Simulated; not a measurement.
# CuNi2: from a guess to a relaxed structure, part 2 of 3

Where does this trial cell of CuNi2 go when cell and atoms are let free?

DFT PBE, scalar-relativistic, plane waves, PAW. Earlier steps stand in the parts before.

### 4 Full relaxation

The end of the coarse run is made exact in the group found at a tolerance of 0.06 Å and reduced to its primitive cell.

input.yaml

```yaml
crystal:
  lattice:
    - [2.4991781332, 0.0, 0.0]
    - [-1.2495890666, 2.1643517519, 0.0]
    - [0.0, 0.0, 12.4606833892]
  atoms:
    - { symbol: Cu, position: [0.3333333333, 0.6666666667, 0.75] }
    - { symbol: Cu, position: [0.6666666667, 0.3333333333, 0.25] }
    - { symbol: Ni, position: [0.3333333333, 0.6666666667, 0.0805929095], spin: 0.62 }
    - { symbol: Ni, position: [0.3333333333, 0.6666666667, 0.4194070905], spin: 0.62 }
    - { symbol: Ni, position: [0.6666666667, 0.3333333333, 0.9194070905], spin: 0.62 }
    - { symbol: Ni, position: [0.6666666667, 0.3333333333, 0.5805929095], spin: 0.62 }
basis:
  ecutwfc: 420
kpoints:
  mp_grid: { grid: [18, 18, 4] }
hamiltonian:
  xc: pbe
scf:
  occupations: { method: gaussian, width: 0.1 }
output:
  forces: true
  stress: true
  eigenvalues: true
  populations: true
magnetization:
  spin_polarized: true
relax:
  adjacent_minimum: "off"
  f_tol: 0.01
  max_steps: 80
  cell: { stress_tol: 0.05 }
```

Run with:

```console
dft run input.yaml --threads 1 --pin off --max-ram 2560MiB --backend cpu --events-out ev --progress --plain --runs-dir out
```

The log of the run:

```text
Warning: RAYON_NUM_THREADS=1 ignored (pool sized by the plan → 1); use --threads N
Engine: dft, aarch64-unknown-linux-gnu
Pseudopotentials: kind: paw
Pseudopotential: Cu, paw, valence charge 19, recommended cutoff 420 eV (normal), Cu.paw
Pseudopotential: Ni, paw, valence charge 18, recommended cutoff 420 eV (normal), Ni.paw
Functional definition: PBE
  parameter kappa = 0.804
  parameter beta = 0.06672455060314922
  exchange = pbe_x(kappa = kappa, mu = beta*pi^2/3)
  correlation = pbe_c(beta = beta)
Crystal: 6 atoms, lattice volume = 67.401 Å³
Basis set: ecut = 420 eV, 1307 PW (Γ), exchange–correlation on 36×36×180 points (8 copies of the dense FFT grid, shifted against one another)
Bands: 68, of which v1, the nominal top of the filled ones, is band 55 counted from 1 (54 counted from 0)
Symmetry: 24 space group operations
Space group: P63/mmc (ITA 194), of the structure as read, at distance tolerance 4.1e-5 Å
Magnetic group: BNS 194.263 (UNI 1493), of the structure as read, at distance tolerance 4.1e-5 Å
k-points: 111 of 1296
Non-local potential: Cu, projectors of the file, l = 0: 3, l = 1: 2, l = 2: 3, l = 3: 1
Non-local potential: Ni, projectors of the file, l = 0: 3, l = 1: 2, l = 2: 3, l = 3: 1
PAW form: soft (Blöchl's): semilocal exchange-correlation on the pseudo side does not see the compensation charge
PAW one-centre angular grid: Cu, 590 points (default); XC on 64 Gauss nodes
PAW one-centre angular grid: Ni, 590 points (default); XC on 64 Gauss nodes
Initial density: superposition of atomic densities (chi_scale 0.1, normalization cell)
Starting moments: Σ|m| = 2.48 μB on 4 of 6 sites
Initial wavefunctions: pseudopotential atomic-orbital guess
Functional: x = pbe(κ = 0.804, μ = 0.2195149727645171), c = pbe(β = 0.06672455060314922)
SCF iter   1: F=—  HF=-36606.495079 eV  |F-HF|=—  |Δ(HF+E_count)|=         —  Δρ=2.09e-1 (↑1.82e-1 ↓2.09e-1)  dr2=1.07e2  dr2_m=1.29e-1  M=2.212 μB ∫|m|=2.352 μB  β_m=0.30  ethr=3.10e-3  ⟨swp⟩=5.1  Hψ=45485  notcnv=0  defer=362
Mixer restart at iter 1: flushing history
preconditioner: auto → Kerker (q_TF=auto, 2.960 Å⁻¹)  [metal: Δε(μ)=0.002 eV  Ē_g=8.719 eV  σ=0.100 eV  W_gap=0.01  n_scr=28 (ndim 8)  ℏωp=35.6 eV  f_vac=0.000  D(μ)=16.08/eV (n_scr^D=344)]
spin=Collinear: Kerker preconditioning applied to the charge; magnetization (m = ρ↑ − ρ↓) channel mixes plain (no charge-response kernel on spin).
SCF iter   2: F=—  HF=-36611.044713 eV  |F-HF|=—  |Δ(HF+E_count)|=    4.55e0  Δρ=8.44e-2 (↑7.07e-2 ↓8.44e-2)  dr2=6.81e0  dr2_m=9.63e-2  M=2.361 μB ∫|m|=2.594 μB  β_m=0.26  ethr=3.10e-3  ⟨swp⟩=3.1  Hψ=39298  notcnv=0  defer=1170
SCF iter   3: F=—  HF=-36607.479181 eV  |F-HF|=—  |Δ(HF+E_count)|=    3.57e0  Δρ=1.91e-2 (↑1.91e-2 ↓1.67e-2)  dr2=2.53e0  dr2_m=3.30e-2  M=2.274 μB ∫|m|=2.515 μB  β_m=0.36  ethr=3.10e-3  ⟨swp⟩=3.0  Hψ=32436  notcnv=0  defer=1269
SCF iter   4: F=—  HF=-36608.558807 eV  |F-HF|=—  |Δ(HF+E_count)|=    1.08e0  Δρ=3.06e-2 (↑2.89e-2 ↓3.06e-2)  dr2=5.08e0  dr2_m=5.52e-3  M=2.090 μB ∫|m|=2.400 μB  β_m=0.42  ethr=2.30e-3  ⟨swp⟩=2.2  Hψ=22358  notcnv=0  defer=1326
SCF iter   5: F=—  HF=-36609.070609 eV  |F-HF|=—  |Δ(HF+E_count)|=   5.12e-1  Δρ=1.53e-2 (↑1.13e-2 ↓1.53e-2)  dr2=5.74e-1  dr2_m=1.80e-2  M=1.899 μB ∫|m|=2.296 μB  β_m=0.71  ethr=2.30e-3  ⟨swp⟩=2.5  Hψ=19861  notcnv=0  defer=1332
SCF iter   6: F=—  HF=-36609.052139 eV  |F-HF|=—  |Δ(HF+E_count)|=   1.85e-2  Δρ=8.95e-3 (↑8.95e-3 ↓8.46e-3)  dr2=1.10e-1  dr2_m=1.04e-3  M=1.867 μB ∫|m|=2.225 μB  β_m=0.68  ethr=5.22e-4  ⟨swp⟩=2.0  Hψ=25254  notcnv=0  defer=1374
SCF iter   7: F=—  HF=-36609.032195 eV  |F-HF|=—  |Δ(HF+E_count)|=         —  Δρ=9.25e-3 (↑6.27e-3 ↓9.25e-3)  dr2=2.60e-1  dr2_m=5.10e-3  M=1.827 μB ∫|m|=2.178 μB  β_m=0.68  ethr=9.99e-5  ⟨swp⟩=2.0  Hψ=23855  notcnv=0  defer=1374
SCF iter   8: F=—  HF=-36609.025071 eV  |F-HF|=—  |Δ(HF+E_count)|=   7.12e-3  Δρ=3.75e-3 (↑3.75e-3 ↓3.65e-3)  dr2=4.29e-2  dr2_m=9.30e-5  M=1.842 μB ∫|m|=2.196 μB  β_m=0.67  ethr=9.99e-5  ⟨swp⟩=2.0  Hψ=18857  notcnv=0  defer=1370
SCF iter   9: F=—  HF=-36609.022101 eV  |F-HF|=—  |Δ(HF+E_count)|=   2.97e-3  Δρ=2.18e-3 (↑2.08e-3 ↓2.18e-3)  dr2=1.47e-2  dr2_m=3.68e-5  M=1.845 μB ∫|m|=2.201 μB  β_m=0.71  ethr=3.90e-5  ⟨swp⟩=1.0  Hψ=15129  notcnv=0  defer=1370
SCF iter  10: F=—  HF=-36609.020402 eV  |F-HF|=—  |Δ(HF+E_count)|=   1.70e-3  Δρ=1.16e-3 (↑3.81e-4 ↓1.16e-3)  dr2=1.01e-3  dr2_m=1.15e-4  M=1.861 μB ∫|m|=2.219 μB  β_m=0.65  ethr=1.34e-5  ⟨swp⟩=1.0  Hψ=15096  notcnv=0  defer=1370
SCF iter  11: F=—  HF=-36609.020738 eV  |F-HF|=—  |Δ(HF+E_count)|=   3.36e-4  Δρ=3.06e-4 (↑3.06e-4 ↓2.78e-4)  dr2=1.06e-4  dr2_m=1.67e-6  M=1.866 μB ∫|m|=2.224 μB  β_m=0.82  ethr=9.18e-7  ⟨swp⟩=2.0  Hψ=21560  notcnv=0  defer=1370
SCF iter  12: F=—  HF=-36609.020749 eV  |F-HF|=—  |Δ(HF+E_count)|=   1.10e-5  Δρ=4.19e-5 (↑4.19e-5 ↓2.75e-5)  dr2=3.47e-6  dr2_m=2.67e-7  M=1.864 μB ∫|m|=2.223 μB  β_m=0.91  ethr=9.60e-8  ⟨swp⟩=2.0  Hψ=20136  notcnv=0  defer=1370
SCF iter  13: F=—  HF=-36609.020751 eV  |F-HF|=—  |Δ(HF+E_count)|=   1.89e-6  Δρ=3.74e-5 (↑3.74e-5 ↓2.21e-5)  dr2=1.71e-6  dr2_m=1.16e-7  M=1.864 μB ∫|m|=2.222 μB  β_m=0.95  ethr=3.16e-9  ⟨swp⟩=1.1  Hψ=15459  notcnv=0  defer=1370
SCF iter  14: F=—  HF=-36609.020750 eV  |F-HF|=—  |Δ(HF+E_count)|=   1.41e-7  Δρ=4.46e-6 (↑4.46e-6 ↓3.43e-6)  dr2=3.21e-8  dr2_m=5.31e-10  M=1.864 μB ∫|m|=2.223 μB  β_m=0.94  ethr=1.55e-9  ⟨swp⟩=1.0  Hψ=15099  notcnv=0  defer=1370
SCF iter  15: F=-36609.020750 eV  HF=-36609.020750 eV  |F-HF|=4.71e-8  |Δ(HF+E_count)|=   6.18e-9  Δρ=4.51e-6 (↑4.15e-6 ↓4.51e-6)  dr2=3.72e-8  dr2_m=1.42e-10  M=1.864 μB ∫|m|=2.223 μB  ethr=2.92e-11  ⟨swp⟩=8.4  Hψ=74403  notcnv=0
SCF 1 converged in 15 iterations: F = -36609.020750 eV  dr2 = 3.72e-8
relax step   1: F+E_penalty+E_count = -36609.02075044 eV  Δ(F+E_penalty+E_count) = +0.000e0 eV  max|allowed force component| = 9.664e-2 eV/Å  Δτ_max = 0.0000 Å  P = -0.077 GPa  Ω = 67.401 Å³  (15 SCF iters, dr2 threshold 1.00e-7 eV, accepted)
[... 16 lines left out ...]
relax step   2: F+E_penalty+E_count = -36609.02170253 eV  Δ(F+E_penalty+E_count) = -9.521e-4 eV  max|allowed force component| = 6.063e-2 eV/Å  Δτ_max = 0.0027 Å  P = -0.029 GPa  Ω = 67.364 Å³  energy of the carried Pulay correction = +1.891e-5 eV  (8 SCF iters, dr2 threshold 5.84e-7 eV, accepted)
[... 13 lines left out ...]
relax step   3: F+E_penalty+E_count = -36609.02229472 eV  Δ(F+E_penalty+E_count) = -5.922e-4 eV  max|allowed force component| = 3.334e-4 eV/Å  Δτ_max = 0.0045 Å  P = -0.009 GPa  Ω = 67.330 Å³  energy of the carried Pulay correction = +3.655e-5 eV  (9 SCF iters, dr2 threshold 2.30e-7 eV, accepted)
[... 12 lines left out ...]
relax step   4: F+E_penalty+E_count = -36609.02225363 eV  Δ(F+E_penalty+E_count) = +4.109e-5 eV  max|allowed force component| = 3.067e-4 eV/Å  Δτ_max = 0.0000 Å  P = -0.007 GPa  Ω = 67.330 Å³  stress off target by 1.29e-2 GPa  SCF on the basis re-selected at this cell (its energy is not comparable with the rows above)  (8 SCF iters)
basis re-selected at this cell: Δ(F+E_penalty+E_count) = +4.109e-5 eV, ΔP = +0.002 GPa vs the last step (what re-selecting the basis moved, of the pressure what is left beyond the Pulay correction that the steps carried, after the strain that the cell walked since its last selection, with what the two solves' SCF thresholds leave and, on support functions, any second-order correction that the steps lacked; it is no measure of the basis error at this ecutwfc). This SCF's stress stands 1.29e-2 GPa from its target on what of the cell is left free (relax.cell.stress_tol is 5.00e-2 GPa) and its largest allowed force component is 3.07e-4 eV/Å (relax.f_tol is 1.00e-2 eV/Å): within both
an SCF from antiferromagnetic starting moments (0.00, 0.00, -0.62, 0.62, -0.62, 0.62 Bohr magnetons, atom by atom) was not made, so that it is not known whether that order lies lower: the deck asks for what bars it, or types moments that do (magnetization.spin_polarized, in the input reference, names some of the keys), or the run goes by scf.lower_state_search: light, the default, which as a rule tries one only behind a close that has lost an order of both signs, or on which an open d or half-filled 4f shell of a PAW file has lost a moment that was set nearer to Hund's than to what is left; or, under a Hubbard U, one that names an f shell that the input leaves bare beside given moments, or a larger moment for a shell of low spin that is given one. standard, with a start from the atoms, tries one behind each close (in a relaxation, ahead of its steps or at their end). To set out from that order, type those moments (crystal.atoms[].spin; where shells were raised to Hund's moment, beside crystal.symmetry.detect: false) under scf.lower_state_search: light. The bands of the close that named these starting moments, or of the one ahead of a search that led to it (under cold or Methfessel-Paxton smearing those of the Gaussian ahead of it) read a cost of +9.12 meV for the turn to them, carried on from a small turn (+9.12 by the pairs of d shells alone)
SCF converged after 8 iterations
Magnetization: 1.8504 μB (55.9252 up, 54.0748 down)
Absolute magnetization: 2.2203 μB (∫|ρ↑−ρ↓|, with the PAW one-centre terms)
Spin contamination: 0.0371 ħ² per cell (⟨S²⟩ above its minimum at these occupations)
Per-site moments (μB) at R_I (Å): [(-0.0034132587391446823, 1.03118266220044), (-0.0034132587391442456, 1.03118266220044), (0.49878366806275815, 1.0240003084212494), (0.4987836680627586, 1.0240003084212494), (0.4987836680627588, 1.0240003084212494), (0.4987836680627586, 1.0240003084212494)]
Free energy (F): -36609.022254 eV
Harris-Foulkes:  -36609.022254 eV  (|F-HF|=3.64e-11)
Internal energy: -36608.975053 eV  (E = F + TS)
E sigma→0 (E₀):  -36608.998653 eV
Entropy (-TS):   -0.047201 eV (-7.867 meV/atom)
Fermi energy:    17.485005 eV
--- Per-component energies (eV) ---
  E_band       = -1858.094835
  E_kinetic    = 1729.296178
  E_local      = -21892.211316  (includes V_loc(G=0)·N_el)
  E_nonlocal   = 3324.945334
  E_hartree    = 9328.251575
  E_xc         = -517.955092
  E_vxc        = -668.059153  (∫ρ·V_xc dr)
  E_paw        = -9846.806486  (= ΣΔE_a)
  E_vpaw       = -3008.571913  (= ΣTr[D̂ρ^β])
  E_aug_tail   = 0.002504  (compensation charges beyond the density's cutoff)
  E_ewald      = -18734.497749
  E_smearing   = -0.047201  (= −TS)
  E_closure    = -0.000000  (closes the sum)
  Σ components = -36609.022254   (vs F -36609.022254, Δ=0.00e0)
--- Forces (eV/Å), atoms counted from 1 ---
  atom   1  Cu    -0.00000000    -0.00000000     0.00000000
  atom   2  Cu    -0.00000000     0.00000000    -0.00000000
  atom   3  Ni     0.00000000    -0.00000000     0.00030675
  atom   4  Ni     0.00000000    -0.00000000    -0.00030675
  atom   5  Ni     0.00000000     0.00000000    -0.00030675
  atom   6  Ni    -0.00000000     0.00000000     0.00030675
  max |Σ_I F_I| component: 9.25e-18 eV/Å
--- Stress (GPa, compression-positive) ---
       -0.012878       0.000000      -0.000000
        0.000000      -0.012878      -0.000000
       -0.000000      -0.000000       0.004651
  P = ⅓ Tr σ = -0.0070 GPa (-0.070 kbar)
--- Band table (eV; the first three rows and the last of 222) ---
  k-point 0 ↑: bands = ["-94.9562", "-94.9562", "-85.8441", "-85.8441", "-85.8268", "-85.8268", "-52.3232", "-52.3232", "-52.2708", "-52.2708", "-52.2708", "-52.2708", "-46.1961", "-46.1961", "-46.1961", "-46.1961", "-46.1795", "-46.1795", "-46.1795", "-46.1795", "-46.1785", "-46.1779", "-46.0667", "-46.0661", "8.4032", "9.2730", "9.5651", "11.6556", "11.9657", "12.7117", "14.5965", "14.6470", "14.6989", "14.6989", "14.7189", "14.7189", "15.0824", "15.1692", "15.1856", "15.1856", "15.3222", "15.3222", "15.3796", "15.4110", "15.4110", "15.5117", "15.5117", "15.6441", "15.6441", "15.7947", "15.7947", "16.4829", "16.4829", "16.5855", "16.5855", "16.8718", "16.9211", "16.9211", "16.9272", "16.9272", "22.3908", "26.7509", "27.4163", "34.8089", "35.2142", "39.8245", "40.0241", "40.1208"]
[... 3 lines left out ...]
--- Relaxed structure (3 steps of the walk, 3 accepted, 1 SCFs on fresh bases) ---
  F+E_penalty+E_count = -36609.02225363 eV   max|allowed force component| = 3.067e-4 eV/Å   (the final SCF, on the basis selected at the relaxed cell)
  cell:  # Å, volume = 67.3301 Å³
    - [2.4998367568495516, 0.0, 0.0]
    - [-1.2499183784247758, 2.1649221367458145, 0.0]
    - [0.0, 0.0, 12.440993339388253]
  atoms:
    - { symbol: Cu, position: [0.33333333333333326, 0.6666666666666665, 0.75] }
    - { symbol: Cu, position: [0.6666666666666666, 0.33333333333333326, 0.25] }
    - { symbol: Ni, position: [0.33333333333333326, 0.6666666666666665, 0.08117300654233947] }
    - { symbol: Ni, position: [0.33333333333333326, 0.6666666666666665, 0.41882699345766056] }
    - { symbol: Ni, position: [0.6666666666666666, 0.33333333333333326, 0.9188269934576605] }
    - { symbol: Ni, position: [0.6666666666666666, 0.33333333333333326, 0.5811730065423395] }
--- Löwdin populations: 6 sites ---
  site symbol       q [e]    m [muB]
     0     Cu     18.7772     0.0028
     1     Cu     18.7772     0.0028
     2     Ni     17.8136     0.4901
     3     Ni     17.8136     0.4901
     4     Ni     17.8136     0.4901
     5     Ni     17.8136     0.4901
  spilling = 0.010829 (of n_electrons = 110.000000)
```

It took 5.9 min on 1 thread of Arm Neoverse V1, shared host; peak memory 0.93 GiB.

Step by step:

```
step  E - E(step 1) (eV/cell)  largest force component (eV/Å)  pressure (GPa)  volume (Å³)
   1                   0.0000                          0.0966           -0.08        67.40
   2                  -0.0010                          0.0606           -0.03        67.36
   3                  -0.0015                          0.0003           -0.01        67.33
   4                  -0.0015                          0.0003           -0.01        67.33
```

Step 1 is the start. Step 4 repeats the geometry before it on a plane-wave basis chosen anew for that cell, so its energy need not be comparable with the rows above.

|  | before | after | change |
| --- | --- | --- | --- |
| a (Å) | 2.499 | 2.500 | 0.0 % |
| b (Å) | 2.499 | 2.500 | 0.0 % |
| c (Å) | 12.461 | 12.441 | -0.2 % |
| volume (Å³/atom) | 11.23 | 11.22 | -0.1 % |
| shortest distance (Å) | 2.473 | 2.482 | +0.4 % |
| space group (0.01 Å) | P6_3/mmc | P6_3/mmc | same |

Forces and stress were held to the start's 24 operations: a distortion of lower symmetry was not tested.

Site by site:

| atom | moment in the atom's sphere (μB) | Löwdin electrons |
| --- | --- | --- |
| Cu1 | 0.00 | 18.78 |
| Cu2 | 0.00 | 18.78 |
| Ni3 | 0.50 | 17.81 |
| Ni4 | 0.50 | 17.81 |
| Ni5 | 0.50 | 17.81 |
| Ni6 | 0.50 | 17.81 |

The Löwdin counts miss 1.19 of the 110 electrons, which the atomic orbitals do not span, so they are no charges.

[end of part 2 of 3]
